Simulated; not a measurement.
# MoW: one candidate of a structure search

Where does this trial cell of MoW go when cell and atoms are let free, and does the end survive a random kick?

Computed with an electronic-structure code (DFT PBE, scalar-relativistic, plane waves, PAW, unless a step's input says otherwise).

## 1. The system as given

The structure is cubic, space group Pm-3m (No. 221). The conventional cell has a = 3.281 Å, b = 3.281 Å, c = 3.281 Å, α = 90.00°, β = 90.00°, γ = 90.00°. Mo (site symmetry m-3m) has 8 W at 2.84 Å as nearest neighbours. Around W (site symmetry m-3m) lie 8 Mo at 2.84 Å.

Structure file:

```cif
data_structure
_symmetry_space_group_name_H-M 'Pm-3m'
_symmetry_Int_Tables_number 221
_cell_length_a 3.2810
_cell_length_b 3.2810
_cell_length_c 3.2810
_cell_angle_alpha 90.000
_cell_angle_beta 90.000
_cell_angle_gamma 90.000
_cell_volume 35.32
loop_
_atom_site_label
_atom_site_type_symbol
_atom_site_symmetry_multiplicity
_atom_site_Wyckoff_symbol
_atom_site_fract_x
_atom_site_fract_y
_atom_site_fract_z
_atom_site_occupancy
Mo1 Mo 1 a 0.00000 0.00000 0.00000 1
W1 W 1 b 0.50000 0.50000 0.50000 1
```

The start is an ordering of an alloy on its end members' structure types: elements ordered on the sites of the Cs type, Mo/W on Cs (Pm-3m, No. 221).

## 2. A first look at the guess

The input, input.yaml:

```yaml
crystal:
  lattice:
    - [3.28095707, 0.0, 0.0]
    - [0.0, 3.28095707, 0.0]
    - [0.0, 0.0, 3.28095707]
  atoms:
    - { symbol: Mo, position: [0.0, 0.0, 0.0] }
    - { symbol: W, position: [0.5, 0.5, 0.5] }
basis:
  ecutwfc: 420
kpoints:
  mp_grid: { grid: [6, 6, 6] }
hamiltonian:
  xc: pbe
scf:
  occupations: { method: gaussian, width: 0.1 }
  lower_state_search: "off"
output:
  forces: true
  stress: true
  eigenvalues: true
```

Run with:

```console
$ dft run input.yaml --threads 1 --pin off --max-ram 2560MiB --backend cpu --events-out ev --progress --plain --runs-dir out
```

The log of the run (excerpt; [...] marks lines left out):

```text
[...]
SCF converged after 6 iterations
Free energy (F): -15340.625064 eV
[...]
E sigma→0 (E₀):  -15340.622374 eV
Entropy (-TS):   -0.005379 eV (-2.690 meV/atom)
Fermi energy:    19.051980 eV
[...]
--- Forces (eV/Å), atoms counted from 1 ---
  atom   1  Mo    -0.00000000     0.00000000     0.00000000
  atom   2  W      0.00000000     0.00000000    -0.00000000
[...]
--- Stress (GPa, compression-positive) ---
      -23.184762       0.000000       0.000000
        0.000000     -23.184762       0.000000
        0.000000       0.000000     -23.184762
  P = ⅓ Tr σ = -23.1848 GPa (-231.848 kbar)
--- Band table (eV; the first three rows and the last of 20) ---
  k-point 0: bands = ["-55.1470", "-41.9695", "-19.2872", "-19.2872", "-19.2872", "-15.9089", "-15.9089", "-15.9089", "11.1692", "14.3378", "14.3378", "18.0088", "18.0088", "18.0088", "20.8305", "20.8305", "22.9952", "22.9952"]
[...]
```

Wall time 0.51 s (1 thread of Intel Xeon 6975P-C (Granite Rapids), shared host); peak memory 0.31 GiB.

Read-out: pressure -23.2 GPa, largest force 0.00 eV/Å, gap on this mesh none (metal). A guess like this is first relaxed loosely on the coarse mesh.

## 3. Coarse relaxation

Edit input.yaml of step 2 so:

```diff
@@ -21 +21,6 @@
   eigenvalues: true
+relax:
+  adjacent_minimum: "off"
+  f_tol: 0.04
+  max_steps: 70
+  cell: { stress_tol: 0.4 }
```

Run with:

```console
$ dft run input.yaml --threads 1 --pin off --max-ram 2560MiB --backend cpu --events-out ev --progress --plain --runs-dir out
```

The log of the run:

```text
Warning: RAYON_NUM_THREADS=1 ignored (pool sized by the plan → 1); use --threads N
Engine: dft, x86_64-unknown-linux-gnu
Pseudopotentials: kind: paw
Pseudopotential: Mo, paw, valence charge 14, recommended cutoff 420 eV (normal), Mo.paw
Pseudopotential: W, paw, valence charge 14, recommended cutoff 420 eV (normal), W.paw
Functional definition: PBE
  parameter kappa = 0.804
  parameter beta = 0.06672455060314922
  exchange = pbe_x(kappa = kappa, mu = beta*pi^2/3)
  correlation = pbe_c(beta = beta)
Crystal: 2 atoms, lattice volume = 35.318 Å³
Basis set: ecut = 420 eV, 739 PW (Γ), exchange–correlation on 48×48×48 points (8 copies of the dense FFT grid, shifted against one another)
Bands: 18, of which v1, the nominal top of the filled ones, is band 14 counted from 1 (13 counted from 0)
Symmetry: 48 space group operations
Space group: Pm-3m (ITA 221), of the structure as read, at distance tolerance 3.3e-5 Å
k-points: 20 of 216
Non-local potential: Mo, projectors of the file, l = 0: 3, l = 1: 2, l = 2: 2, l = 3: 1
Non-local potential: W, projectors of the file, l = 0: 3, l = 1: 2, l = 2: 2, l = 3: 1
PAW form: soft (Blöchl's): semilocal exchange-correlation on the pseudo side does not see the compensation charge
PAW one-centre angular grid: Mo, 590 points (default); XC on 64 Gauss nodes
PAW one-centre angular grid: W, 590 points (default); XC on 64 Gauss nodes
Initial density: superposition of atomic densities (neutral atoms: chi_scale 0, normalization atom), corrected by the library's trained network
Initial wavefunctions: pseudopotential atomic-orbital guess
Functional: x = pbe(κ = 0.804, μ = 0.2195149727645171), c = pbe(β = 0.06672455060314922)
SCF iter   1: F=—  HF=-15340.624757 eV  |F-HF|=—  |Δ(HF+E_count)|=         —  Δρ=3.12e-3  dr2=5.95e-3  ethr=1.77e-3  ⟨swp⟩=4.9  Hψ=1542  notcnv=0
preconditioner: auto → none  [insulator: Δε(μ)=0.303 eV  Ē_g=4.502 eV  σ=0.100 eV  W_gap=0.73  n_scr=6 (ndim 8)  ℏωp=21.6 eV  f_vac=0.000  D(μ)=1.08/eV (n_scr^D=6)  ε∞_Penn≈24.1]
SCF iter   2: F=—  HF=-15340.625054 eV  |F-HF|=—  |Δ(HF+E_count)|=   2.97e-4  Δρ=1.31e-3  dr2=7.49e-4  ethr=2.12e-5  ⟨swp⟩=1.6  Hψ=591  notcnv=0
SCF iter   3: F=—  HF=-15340.625065 eV  |F-HF|=—  |Δ(HF+E_count)|=   1.17e-5  Δρ=1.85e-4  dr2=4.40e-6  ethr=2.68e-6  ⟨swp⟩=1.8  Hψ=378  notcnv=0
SCF iter   4: F=—  HF=-15340.625064 eV  |F-HF|=—  |Δ(HF+E_count)|=   1.66e-6  Δρ=5.70e-5  dr2=4.21e-7  ethr=1.57e-8  ⟨swp⟩=2.0  Hψ=621  notcnv=0
iter 5 did not close the SCF: its close was put off for the readings that it lacked (scf_convergence_deferred on its scf_iter line)
SCF iter   5: F=-15340.625064 eV  HF=-15340.625064 eV  |F-HF|=1.05e-8  |Δ(HF+E_count)|=   1.62e-7  Δρ=7.23e-6  dr2=1.82e-8  ethr=1.50e-9  ⟨swp⟩=3.0  Hψ=640  notcnv=0
SCF iter   6: F=-15340.625064 eV  HF=-15340.625064 eV  |F-HF|=2.36e-11  |Δ(HF+E_count)|=  3.38e-10  Δρ=6.01e-7  dr2=2.54e-11  ethr=6.50e-11  ⟨swp⟩=2.4  Hψ=1124  notcnv=0
SCF 1 converged in 6 iterations: F = -15340.625064 eV  dr2 = 2.54e-11
relax step   1: F+E_penalty+E_count = -15340.62506388 eV  Δ(F+E_penalty+E_count) = +0.000e0 eV  max|allowed force component| = 2.301e-30 eV/Å  Δτ_max = 0.0000 Å  P = -23.185 GPa  Ω = 35.318 Å³  (6 SCF iters, dr2 threshold 1.00e-7 eV, accepted)
Crystal: 2 atoms, lattice volume = 30.401 Å³
Basis set: ecut = 420 eV, 619 PW (Γ), exchange–correlation on 48×48×48 points (8 copies of the dense FFT grid, shifted against one another)
Initial density: handed on by an earlier stage of this run
Initial wavefunctions: those handed on with the density
iter 1 solved again at ethr=2.70e-4 eV; its pass at ethr=3.10e-3 eV (dr2=7.57e-2 eV) is discarded
SCF iter   1: F=—  HF=-15340.839611 eV  |F-HF|=—  |Δ(HF+E_count)|=         —  Δρ=1.23e-2  dr2=7.67e-2  ethr=2.70e-4  ⟨swp⟩=1.0  Hψ=2092  notcnv=0
preconditioner: auto → none  [insulator: Δε(μ)=0.244 eV  Ē_g=5.338 eV  σ=0.100 eV  W_gap=0.56  n_scr=6 (ndim 8)  ℏωp=23.3 eV  f_vac=0.000  D(μ)=0.83/eV (n_scr^D=6)  ε∞_Penn≈20.1]
SCF iter   2: F=—  HF=-15340.834380 eV  |F-HF|=—  |Δ(HF+E_count)|=   5.23e-3  Δρ=5.51e-3  dr2=1.34e-2  ethr=2.70e-4  ⟨swp⟩=1.2  Hψ=364  notcnv=0
SCF iter   3: F=—  HF=-15340.833635 eV  |F-HF|=—  |Δ(HF+E_count)|=   7.45e-4  Δρ=5.33e-4  dr2=7.23e-5  ethr=4.77e-5  ⟨swp⟩=1.6  Hψ=373  notcnv=0
SCF iter   4: F=—  HF=-15340.833650 eV  |F-HF|=—  |Δ(HF+E_count)|=   1.50e-5  Δρ=7.24e-5  dr2=6.01e-7  ethr=2.58e-7  ⟨swp⟩=2.2  Hψ=508  notcnv=0
iter 5 did not close the SCF: its close was put off for the readings that it lacked (scf_convergence_deferred on its scf_iter line)
SCF iter   5: F=-15340.833651 eV  HF=-15340.833651 eV  |F-HF|=1.50e-8  |Δ(HF+E_count)|=   3.81e-7  Δρ=1.09e-5  dr2=2.15e-8  ethr=2.14e-9  ⟨swp⟩=2.2  Hψ=546  notcnv=0
SCF iter   6: F=-15340.833651 eV  HF=-15340.833651 eV  |F-HF|=3.42e-10  |Δ(HF+E_count)|=   4.21e-9  Δρ=1.75e-6  dr2=6.04e-10  ethr=7.69e-11  ⟨swp⟩=2.1  Hψ=1160  notcnv=0
SCF 2 converged in 6 iterations: F = -15340.833651 eV  dr2 = 6.04e-10
relax step   2: F+E_penalty+E_count = -15340.83365062 eV  Δ(F+E_penalty+E_count) = -2.086e-1 eV  max|allowed force component| = 1.078e-29 eV/Å  Δτ_max = 0.0000 Å  P = +14.837 GPa  Ω = 30.401 Å³  energy of the carried Pulay correction = +1.574e-3 eV  (6 SCF iters, dr2 threshold 2.00e-7 eV, accepted)
Crystal: 2 atoms, lattice volume = 32.147 Å³
iter 1 solved again at ethr=4.82e-5 eV; its pass at ethr=3.10e-3 eV (dr2=1.35e-2 eV) is discarded
SCF iter   1: F=—  HF=-15340.897791 eV  |F-HF|=—  |Δ(HF+E_count)|=         —  Δρ=4.87e-3  dr2=1.35e-2  ethr=4.82e-5  ⟨swp⟩=1.0  Hψ=2036  notcnv=0
preconditioner: auto → none  [insulator: Δε(μ)=0.188 eV  Ē_g=5.016 eV  σ=0.100 eV  W_gap=0.51  n_scr=6 (ndim 8)  ℏωp=22.7 eV  f_vac=0.000  D(μ)=0.74/eV (n_scr^D=6)  ε∞_Penn≈21.5]
SCF iter   2: F=—  HF=-15340.896916 eV  |F-HF|=—  |Δ(HF+E_count)|=   8.75e-4  Δρ=2.15e-3  dr2=2.33e-3  ethr=4.82e-5  ⟨swp⟩=1.1  Hψ=363  notcnv=0
SCF iter   3: F=—  HF=-15340.896804 eV  |F-HF|=—  |Δ(HF+E_count)|=   1.12e-4  Δρ=2.06e-4  dr2=9.14e-6  ethr=8.31e-6  ⟨swp⟩=1.6  Hψ=375  notcnv=0
SCF iter   4: F=—  HF=-15340.896805 eV  |F-HF|=—  |Δ(HF+E_count)|=   7.89e-7  Δρ=3.04e-5  dr2=2.57e-7  ethr=3.27e-8  ⟨swp⟩=2.0  Hψ=525  notcnv=0
iter 5 did not close the SCF: its close was put off for the readings that it lacked (scf_convergence_deferred on its scf_iter line)
SCF iter   5: F=-15340.896805 eV  HF=-15340.896805 eV  |F-HF|=3.49e-9  |Δ(HF+E_count)|=   1.01e-8  Δρ=3.94e-6  dr2=4.24e-9  ethr=9.17e-10  ⟨swp⟩=2.5  Hψ=583  notcnv=0
SCF iter   6: F=-15340.896805 eV  HF=-15340.896805 eV  |F-HF|=5.82e-11  |Δ(HF+E_count)|=   1.82e-9  Δρ=5.92e-7  dr2=9.87e-11  ethr=1.51e-11  ⟨swp⟩=1.1  Hψ=1071  notcnv=0
SCF 3 converged in 6 iterations: F = -15340.896805 eV  dr2 = 9.87e-11
relax step   3: F+E_penalty+E_count = -15340.89680503 eV  Δ(F+E_penalty+E_count) = -6.315e-2 eV  max|allowed force component| = 2.630e-30 eV/Å  Δτ_max = 0.0000 Å  P = -2.347 GPa  Ω = 32.147 Å³  energy of the carried Pulay correction = +9.887e-4 eV  (6 SCF iters, dr2 threshold 2.00e-7 eV, accepted)
Crystal: 2 atoms, lattice volume = 31.881 Å³
iter 1 solved again at ethr=1.19e-6 eV; its pass at ethr=3.10e-3 eV (dr2=3.34e-4 eV) is discarded
SCF iter   1: F=—  HF=-15340.898907 eV  |F-HF|=—  |Δ(HF+E_count)|=         —  Δρ=7.28e-4  dr2=2.96e-4  ethr=1.19e-6  ⟨swp⟩=2.0  Hψ=1941  notcnv=0
preconditioner: auto → none  [insulator: Δε(μ)=0.183 eV  Ē_g=5.061 eV  σ=0.100 eV  W_gap=0.51  n_scr=6 (ndim 8)  ℏωp=22.8 eV  f_vac=0.000  D(μ)=0.73/eV (n_scr^D=6)  ε∞_Penn≈21.3]
SCF iter   2: F=—  HF=-15340.898889 eV  |F-HF|=—  |Δ(HF+E_count)|=   1.80e-5  Δρ=3.14e-4  dr2=4.65e-5  ethr=1.06e-6  ⟨swp⟩=1.3  Hψ=366  notcnv=0
SCF iter   3: F=—  HF=-15340.898885 eV  |F-HF|=—  |Δ(HF+E_count)|=   4.34e-6  Δρ=4.59e-5  dr2=9.60e-7  ethr=1.66e-7  ⟨swp⟩=1.4  Hψ=371  notcnv=0
iter 4 did not close the SCF: its close was put off for the readings that it lacked (scf_convergence_deferred on its scf_iter line)
SCF iter   4: F=-15340.898885 eV  HF=-15340.898885 eV  |F-HF|=7.03e-9  |Δ(HF+E_count)|=   8.49e-8  Δρ=8.68e-6  dr2=1.60e-8  ethr=3.43e-9  ⟨swp⟩=2.6  Hψ=538  notcnv=0
iter 5 did not close the SCF: its close was put off for the readings that it lacked (scf_convergence_deferred on its scf_iter line)
SCF iter   5: F=-15340.898885 eV  HF=-15340.898885 eV  |F-HF|=3.17e-10  |Δ(HF+E_count)|=  3.58e-10  Δρ=2.19e-6  dr2=8.36e-10  ethr=5.73e-11  ⟨swp⟩=2.1  Hψ=524  notcnv=0
SCF iter   6: F=-15340.898885 eV  HF=-15340.898885 eV  |F-HF|=1.64e-11  |Δ(HF+E_count)|=  1.04e-10  Δρ=4.27e-7  dr2=4.28e-11  ethr=2.99e-12  ⟨swp⟩=1.0  Hψ=958  notcnv=0
SCF 4 converged in 6 iterations: F = -15340.898885 eV  dr2 = 4.28e-11
relax step   4: F+E_penalty+E_count = -15340.89888482 eV  Δ(F+E_penalty+E_count) = -2.080e-3 eV  max|allowed force component| = 6.278e-30 eV/Å  Δτ_max = 0.0000 Å  P = -0.029 GPa  Ω = 31.881 Å³  energy of the carried Pulay correction = +1.076e-3 eV  (6 SCF iters, dr2 threshold 2.00e-7 eV, accepted)
Initial wavefunctions: pseudopotential atomic-orbital guess (no wavefunctions were taken with the density)
iter 1 solved again at ethr=2.23e-8 eV; its pass at ethr=3.10e-3 eV (dr2=6.25e-6 eV) is discarded
SCF iter   1: F=—  HF=-15340.897715 eV  |F-HF|=—  |Δ(HF+E_count)|=         —  Δρ=2.61e-4  dr2=3.00e-6  ethr=2.23e-8  ⟨swp⟩=3.3  Hψ=2651  notcnv=0
preconditioner: auto → none  [insulator: Δε(μ)=0.181 eV  Ē_g=5.061 eV  σ=0.100 eV  W_gap=0.51  n_scr=6 (ndim 8)  ℏωp=22.8 eV  f_vac=0.000  D(μ)=0.72/eV (n_scr^D=6)  ε∞_Penn≈21.3]
SCF iter   2: F=—  HF=-15340.897719 eV  |F-HF|=—  |Δ(HF+E_count)|=   4.51e-6  Δρ=1.27e-4  dr2=6.45e-7  ethr=1.07e-8  ⟨swp⟩=1.3  Hψ=405  notcnv=0
SCF iter   3: F=—  HF=-15340.897720 eV  |F-HF|=—  |Δ(HF+E_count)|=   4.02e-7  Δρ=9.15e-6  dr2=9.48e-9  ethr=2.31e-9  ⟨swp⟩=2.2  Hψ=607  notcnv=0
iter 4 did not close the SCF: its close was put off for the readings that it lacked (scf_convergence_deferred on its scf_iter line)
SCF iter   4: F=-15340.897720 eV  HF=-15340.897720 eV  |F-HF|=8.19e-11  |Δ(HF+E_count)|=   3.15e-9  Δρ=2.60e-6  dr2=6.23e-10  ethr=3.38e-11  ⟨swp⟩=2.2  Hψ=572  notcnv=0
iter 5 did not close the SCF: its close was put off for the readings that it lacked (scf_convergence_deferred on its scf_iter line)
SCF iter   5: F=-15340.897720 eV  HF=-15340.897720 eV  |F-HF|=9.09e-12  |Δ(HF+E_count)|=  2.00e-10  Δρ=5.77e-7  dr2=2.65e-11  ethr=2.22e-12  ⟨swp⟩=2.0  Hψ=510  notcnv=0
SCF iter   6: F=-15340.897720 eV  HF=-15340.897720 eV  |F-HF|=0.00e0  |Δ(HF+E_count)|=  1.09e-11  Δρ=7.40e-8  dr2=5.29e-13  ethr=1.00e-12  ⟨swp⟩=2.0  Hψ=1032  notcnv=0
SCF 5 converged in 6 iterations: F = -15340.897720 eV  dr2 = 5.29e-13
relax step   5: F+E_penalty+E_count = -15340.89771972 eV  Δ(F+E_penalty+E_count) = +1.165e-3 eV  max|allowed force component| = 7.593e-30 eV/Å  Δτ_max = 0.0000 Å  P = -0.026 GPa  Ω = 31.881 Å³  stress off target by 2.56e-2 GPa  SCF on the basis re-selected at this cell (its energy is not comparable with the rows above)  (6 SCF iters)
basis re-selected at this cell: Δ(F+E_penalty+E_count) = +1.165e-3 eV, ΔP = +0.003 GPa vs the last step (what re-selecting the basis moved, of the pressure what is left beyond the Pulay correction that the steps carried, after the strain that the cell walked since its last selection, with what the two solves' SCF thresholds leave and, on support functions, any second-order correction that the steps lacked; it is no measure of the basis error at this ecutwfc). This SCF's stress stands 2.56e-2 GPa from its target on what of the cell is left free (relax.cell.stress_tol is 4.00e-1 GPa) and its largest allowed force component is 7.59e-30 eV/Å (relax.f_tol is 4.00e-2 eV/Å): within both
SCF converged after 6 iterations
Free energy (F): -15340.897720 eV
Harris-Foulkes:  -15340.897720 eV  (|F-HF|=0.00e0)
Internal energy: -15340.894101 eV  (E = F + TS)
E sigma→0 (E₀):  -15340.895910 eV
Entropy (-TS):   -0.003619 eV (-1.810 meV/atom)
Fermi energy:    21.579487 eV
--- Per-component energies (eV) ---
  E_band       = -144.479280
  E_kinetic    = 889.924760
  E_local      = -1400.249485  (includes V_loc(G=0)·N_el)
  E_nonlocal   = 142.895836
  E_hartree    = 479.577286
  E_xc         = -450.294129
  E_vxc        = -467.643106  (∫ρ·V_xc dr)
  E_paw        = -11763.513521  (= ΣΔE_a)
  E_vpaw       = -268.561842  (= ΣTr[D̂ρ^β])
  E_aug_tail   = -0.000021  (compensation charges beyond the density's cutoff)
  E_ewald      = -3239.234827
  E_smearing   = -0.003619  (= −TS)
  E_closure    = 0.000000  (closes the sum)
  Σ components = -15340.897720   (vs F -15340.897720, Δ=0.00e0)
--- Forces (eV/Å), atoms counted from 1 ---
  atom   1  Mo     0.00000000     0.00000000     0.00000000
  atom   2  W      0.00000000    -0.00000000     0.00000000
  max |Σ_I F_I| component: 1.43e-29 eV/Å
--- Stress (GPa, compression-positive) ---
       -0.025581      -0.000000       0.000000
       -0.000000      -0.025581      -0.000000
        0.000000      -0.000000      -0.025581
  P = ⅓ Tr σ = -0.0256 GPa (-0.256 kbar)
--- Band table (eV; the first three rows and the last of 20) ---
  k-point 0: bands = ["-52.5423", "-39.4261", "-16.7444", "-16.7444", "-16.7444", "-13.3506", "-13.3506", "-13.3506", "13.1241", "16.0232", "16.0232", "20.2778", "20.2778", "20.2778", "23.4760", "23.4760", "26.0527", "26.0527"]
  k-point 1: bands = ["-52.5399", "-39.4223", "-16.7859", "-16.7276", "-16.7276", "-13.4338", "-13.3637", "-13.3637", "13.7440", "16.3569", "16.5213", "20.2420", "20.2420", "20.5604", "22.6359", "23.7757", "24.4256", "24.4256"]
  k-point 2: bands = ["-52.5352", "-39.4148", "-16.8674", "-16.6936", "-16.6936", "-13.5975", "-13.3903", "-13.3903", "15.3281", "17.3358", "17.4662", "20.3523", "20.3523", "20.7994", "21.3744", "22.3834", "22.3834", "24.1914"]
  k-point 19: bands = ["-52.5154", "-39.3710", "-16.8750", "-16.8750", "-16.8750", "-13.6284", "-13.6284", "-13.6284", "18.7291", "18.7291", "18.7291", "18.8829", "18.8829", "18.8829", "23.9599", "23.9599", "24.8120", "24.8120"]
--- Relaxed structure (4 steps of the walk, 4 accepted, 1 SCFs on fresh bases) ---
  F+E_penalty+E_count = -15340.89771972 eV   max|allowed force component| = 7.593e-30 eV/Å   (the final SCF, on the basis selected at the relaxed cell)
  cell:  # Å, volume = 31.8806 Å³
    - [3.1708474868751093, 1.8055593228630328e-34, -9.629649721936181e-35]
    - [1.8055593228630328e-34, 3.1708474868751093, 0.0]
    - [-9.629649721936181e-35, 0.0, 3.1708474868751098]
  atoms:
    - { symbol: Mo, position: [-3.1795967790878527e-34, -1.467506205732634e-35, -1.467506205732856e-35] }
    - { symbol: W, position: [0.5, 0.5, 0.49999999999999994] }
```

Wall time 2.7 s (1 thread of Intel Xeon 6975P-C (Granite Rapids), shared host); peak memory 0.33 GiB.

Relaxation path:

| step | E - E(step 1) (eV/cell) | largest force component (eV/Å) | pressure (GPa) | volume (Å³) |
| --- | --- | --- | --- | --- |
| 1 | 0.0000 | 0.0000 | -23.18 | 35.32 |
| 2 | -0.2086 | 0.0000 | 14.84 | 30.40 |
| 3 | -0.2717 | 0.0000 | -2.35 | 32.15 |
| 4 | -0.2738 | 0.0000 | -0.03 | 31.88 |
| 5 | -0.2727 | 0.0000 | -0.03 | 31.88 |

Step 1 is the start. Step 5 repeats the geometry before it on a plane-wave basis chosen anew for that cell, so its energy need not be comparable with the rows above.

|  | before | after | change |
| --- | --- | --- | --- |
| a (Å) | 3.281 | 3.171 | -3.4 % |
| b (Å) | 3.281 | 3.171 | -3.4 % |
| c (Å) | 3.281 | 3.171 | -3.4 % |
| volume (Å³/atom) | 17.66 | 15.94 | -9.7 % |
| shortest distance (Å) | 2.841 | 2.746 | -3.4 % |
| space group (0.01 Å) | Pm-3m | Pm-3m | same |

The run keeps the 48 symmetry operations of the start, so it could not have lowered the symmetry.

## 4. Spin check on a coarse mesh

The input, input.yaml:

```yaml
crystal:
  lattice:
    - [3.1708474869, 0.0, 0.0]
    - [0.0, 3.1708474869, 0.0]
    - [0.0, 0.0, 3.1708474869]
  atoms:
    - { symbol: Mo, position: [0.0, 0.0, 0.0], spin: 1.0 }
    - { symbol: W, position: [0.5, 0.5, 0.5] }
basis:
  ecutwfc: 420
kpoints:
  mp_grid: { grid: [6, 6, 6] }
hamiltonian:
  xc: pbe
scf:
  occupations: { method: gaussian, width: 0.1 }
  lower_state_search: "off"
output:
  forces: true
  stress: true
  eigenvalues: true
  populations: true
magnetization:
  spin_polarized: true
```

Run with:

```console
$ dft run input.yaml --threads 1 --pin off --max-ram 2560MiB --backend cpu --events-out ev --progress --plain --runs-dir out
```

The log of the run (excerpt; [...] marks lines left out):

```text
[...]
SCF converged after 15 iterations
Magnetization: -0.0000 μB (14.0000 up, 14.0000 down)
Absolute magnetization: 0.0000 μB (∫|ρ↑−ρ↓|, with the PAW one-centre terms)
Spin contamination: 0.0000 ħ² per cell (⟨S²⟩ above its minimum at these occupations)
Per-site moments (μB) at R_I (Å): [(6.319800831301395e-7, 1.1327392210123461), (-5.200362588718272e-7, 1.1327392210123461)]
Free energy (F): -15340.897720 eV
[...]
--- Band table (eV; the first three rows and the last of 40) ---
  k-point 0 ↑: bands = ["-52.5423", "-39.4261", "-16.7444", "-16.7444", "-16.7444", "-13.3506", "-13.3506", "-13.3506", "13.1241", "16.0232", "16.0232", "20.2778", "20.2778", "20.2778", "23.4760", "23.4760", "26.0527", "26.0527", "26.0527"]
[...]
--- Löwdin populations: 2 sites ---
  site symbol       q [e]    m [muB]
     0     Mo     14.0841     0.0000
     1      W     13.7027    -0.0000
  spilling = 0.007614 (of n_electrons = 28.000000)
```

It took 1.5 s on 1 thread of Intel Xeon 6975P-C (Granite Rapids), shared host; peak memory 0.32 GiB.

Site by site:

| atom | Löwdin electrons |
| --- | --- |
| Mo1 | 14.08 |
| W2 | 13.70 |

The Löwdin counts miss 0.21 of the 28 electrons, which the atomic orbitals do not span, so they are no charges.

The same cell is solved with trial moments on Mo. The largest site moment that stays is 0.00 μB and the cell's total 0.00 μB. The workflow keeps spin only above 0.25 μB on a site, so the next run goes without spin.

(Part 1 of 3 ends here.)
